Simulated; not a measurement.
# C2H6BN: rigid scan of one bond length

How does the energy of C2H6BN change as one bond is stretched? Aim: a rigid scan of one bond length, for C2H6BN, run from a script. SMILES: BCN=C.

Computed with an electronic-structure code, driven from Python. Level of theory: r2SCAN/def2-SVP.

## (1) Starting point

Bond lengths: B1–C2 1.527 Å, C2–N3 1.427 Å, N3–C4 1.382 Å, B1–H5 1.241 Å, B1–H6 1.202 Å, C2–H7 1.113 Å, C2–H8 1.149 Å, C4–H9 1.102 Å, C4–H10 1.014 Å. Angles: B1–C2–N3 107.3°, B1–C2–H7 110.8°, B1–C2–H8 111.1°, N3–C2–H7 109.8°, N3–C2–H8 110.9°, H7–C2–H8 107.1°, C2–B1–H5 118.5°, C2–B1–H6 121.7°, H5–B1–H6 111.3°, C2–N3–C4 119.3°, N3–C4–H9 114.1°, N3–C4–H10 121.3°, H9–C4–H10 124.6°.

c2h6bn.xyz, read by the script:

```xyz
10

B    -1.58430    0.69390   -0.33980
C    -0.09380    0.36600   -0.38650
N     0.13090   -0.71350    0.51880
C     1.41500   -1.19400    0.69260
H    -2.07660    1.34930   -1.27210
H    -2.15000    0.91730    0.69720
H     0.21240    0.06680   -1.41440
H     0.53920    1.28020   -0.09840
H     1.49520   -2.00230    1.43790
H     2.19500   -0.81480    0.16770
```

## (2) The code

File scan_c2h6bn.py:

```python
"""Potential curve of C2H6BN along one bond."""

import warnings

import dft as az
import matplotlib.pyplot as plt
import numpy as np

params = {
    "basis": "def2-SVP",
    "xc": "r2scan",
}

warnings.simplefilter("ignore", az.DeckWarning)

geometry = az.Crystal.molecule_from_extxyz("c2h6bn.xyz")

symbols = [site.symbol for site in geometry.cartesian_sites]
start = np.array([site.position_ang for site in geometry.cartesian_sites])
axis = (start[2] - start[1]) / np.linalg.norm(start[2] - start[1])
moving = [2, 3, 8, 9]
lengths, energies = [1.21, 1.31, 1.43, 1.57, 1.78, 2.14, 2.57, 3.14], []
for length in lengths:
    xyz = start.copy()
    xyz[moving] += (length - np.linalg.norm(start[2] - start[1])) * axis
    point = az.Crystal.molecule()
    for symbol, place in zip(symbols, xyz):
        point = point.atom(symbol, place.tolist())
    base = point.calculation()
    base = base.basis(gaussian=params["basis"])
    base = base.functional(params["xc"])
    base = base.spin("collinear")
    rep = base.run(threads=1).report
    energies.append(rep["free_energy_ev"])
    print(f"r = {length:6.3f} A  E = {energies[-1]:.5f} eV  <S^2> = {abs(rep['mean_field']['state']['spin_squared']):.3f}")

print("energy above the lowest point (eV):", [round(e - min(energies), 3) for e in energies])
plt.figure(figsize=(4.5, 3))
plt.plot(lengths, np.array(energies) - min(energies), "o-")
plt.xlabel("bond length (A)")
plt.ylabel("E - E(min) (eV)")
plt.tight_layout()
plt.savefig("scan.png", dpi=100)
```

## (3) The input behind the calls

The package turns the script's settings into the engine's input (first run):

```yaml
crystal:
  periodic: [false, false, false]
  atoms:
    - { symbol: B, position_ang: [-1.5843, 0.6939, -0.3398] }
    - { symbol: C, position_ang: [-0.0938, 0.366, -0.3865] }
    - { symbol: "N", position_ang: [0.09677496946581085, -0.549557096298811, 0.38131272744725664] }
    - { symbol: C, position_ang: [1.380874969465811, -1.030057096298811, 0.5551127274472566] }
    - { symbol: H, position_ang: [-2.0766, 1.3493, -1.2721] }
    - { symbol: H, position_ang: [-2.15, 0.9173, 0.6972] }
    - { symbol: H, position_ang: [0.2124, 0.0668, -1.4144] }
    - { symbol: H, position_ang: [0.5392, 1.2802, -0.0984] }
    - { symbol: H, position_ang: [1.461074969465811, -1.838357096298811, 1.3004127274472566] }
    - { symbol: H, position_ang: [2.1608749694658105, -0.6508570962988109, 0.030212727447256615] }
basis:
  gaussian:
    orbitals: def2-SVP
hamiltonian:
  xc: r2scan
magnetization:
  spin_polarized: true
```

## (4) The run

Run with:

```sh
python scan_c2h6bn.py
```

The program printed:

```text
r =  1.210 A  E = -4327.49328 eV  <S^2> = 0.000
r =  1.310 A  E = -4328.67270 eV  <S^2> = 0.000
r =  1.430 A  E = -4329.17350 eV  <S^2> = 0.000
r =  1.570 A  E = -4329.10143 eV  <S^2> = 0.000
r =  1.780 A  E = -4328.47546 eV  <S^2> = 0.000
r =  2.140 A  E = -4327.21361 eV  <S^2> = 0.000
r =  2.570 A  E = -4326.41874 eV  <S^2> = 0.727
r =  3.140 A  E = -4326.18713 eV  <S^2> = 0.991
energy above the lowest point (eV): [1.68, 0.501, 0.0, 0.072, 0.698, 1.96, 2.755, 2.986]
```

Run time: 42 s. Hardware: 1 thread of Intel Xeon 6975P-C (Granite Rapids), shared host; peak memory 0.33 GiB.

## (5) Inputs of later runs

The engine's inputs for some of the other runs:

Run 6, against run 1:

```diff
@@ -6,2 +6,2 @@
-    - { symbol: "N", position_ang: [0.09677496946581085, -0.549557096298811, 0.38131272744725664] }
-    - { symbol: C, position_ang: [1.380874969465811, -1.030057096298811, 0.5551127274472566] }
+    - { symbol: "N", position_ang: [0.2432499459973845, -1.2532497405615337, 0.9714497824273798] }
+    - { symbol: C, position_ang: [1.5273499459973845, -1.7337497405615334, 1.1452497824273797] }
@@ -12,2 +12,2 @@
-    - { symbol: H, position_ang: [1.461074969465811, -1.838357096298811, 1.3004127274472566] }
-    - { symbol: H, position_ang: [2.1608749694658105, -0.6508570962988109, 0.030212727447256615] }
+    - { symbol: H, position_ang: [1.6075499459973845, -2.5420497405615334, 1.8905497824273796] }
+    - { symbol: H, position_ang: [2.3073499459973843, -1.3545497405615334, 0.6203497824273797] }
```

Run 7, against run 1:

```diff
@@ -6,2 +6,2 @@
-    - { symbol: "N", position_ang: [0.09677496946581085, -0.549557096298811, 0.38131272744725664] }
-    - { symbol: C, position_ang: [1.380874969465811, -1.030057096298811, 0.5551127274472566] }
+    - { symbol: "N", position_ang: [0.31097493514639163, -1.5786130061883834, 1.2443088508590492] }
+    - { symbol: C, position_ang: [1.5950749351463918, -2.0591130061883836, 1.4181088508590491] }
@@ -12,2 +12,2 @@
-    - { symbol: H, position_ang: [1.461074969465811, -1.838357096298811, 1.3004127274472566] }
-    - { symbol: H, position_ang: [2.1608749694658105, -0.6508570962988109, 0.030212727447256615] }
+    - { symbol: H, position_ang: [1.6752749351463918, -2.8674130061883836, 2.1634088508590494] }
+    - { symbol: H, position_ang: [2.3750749351463916, -1.6799130061883836, 0.8932088508590492] }
```

Run 8, against run 1:

```diff
@@ -6,2 +6,2 @@
-    - { symbol: "N", position_ang: [0.09677496946581085, -0.549557096298811, 0.38131272744725664] }
-    - { symbol: C, position_ang: [1.380874969465811, -1.030057096298811, 0.5551127274472566] }
+    - { symbol: "N", position_ang: [0.4007499207625175, -2.009908497833278, 1.606005755524286] }
+    - { symbol: C, position_ang: [1.6848499207625176, -2.490408497833278, 1.7798057555242859] }
@@ -12,2 +12,2 @@
-    - { symbol: H, position_ang: [1.461074969465811, -1.838357096298811, 1.3004127274472566] }
-    - { symbol: H, position_ang: [2.1608749694658105, -0.6508570962988109, 0.030212727447256615] }
+    - { symbol: H, position_ang: [1.7650499207625177, -3.298708497833278, 2.5251057555242857] }
+    - { symbol: H, position_ang: [2.4648499207625174, -2.111208497833278, 1.254905755524286] }
```

## (6) The engine's runs

The 8 runs, in the order started:

| run | distance (Å) | energy from run 3 (eV) | <S²> | SCF cycles | CPU time (s) |
| --- | --- | --- | --- | --- | --- |
| 1 | 1.21 | 1.6802 | 0.00 | 26 | 4.5 |
| 2 | 1.31 | 0.5008 | 0.00 | 20 | 3.6 |
| 3 | 1.43 | 0.0000 | 0.00 | 21 | 3.8 |
| 4 | 1.57 | 0.0721 | 0.00 | 21 | 3.6 |
| 5 | 1.78 | 0.6980 | 0.00 | 22 | 3.5 |
| 6 | 2.14 | 1.9599 | 0.00 | 31 | 6.3 |
| 7 | 2.57 | 2.7548 | 0.73 | 59 | 8 |
| 8 | 3.14 | 2.9864 | 0.99 | 51 | 8 |

## (7) What came out

| quantity | value |
| --- | --- |
| runs compared | 8 |
| range of energy | 2.986 eV |
| lowest point, distance (Å) | 1.43 |

What this shows: The curve has its lowest point inside the range, at 1.43. The ends stand 1.68 and 2.99 eV above it. Reading the output:
- The rest of the molecule is held rigid at a force-field or estimated start geometry, and the basis set is modest; single-reference methods fail as a bond breaks.
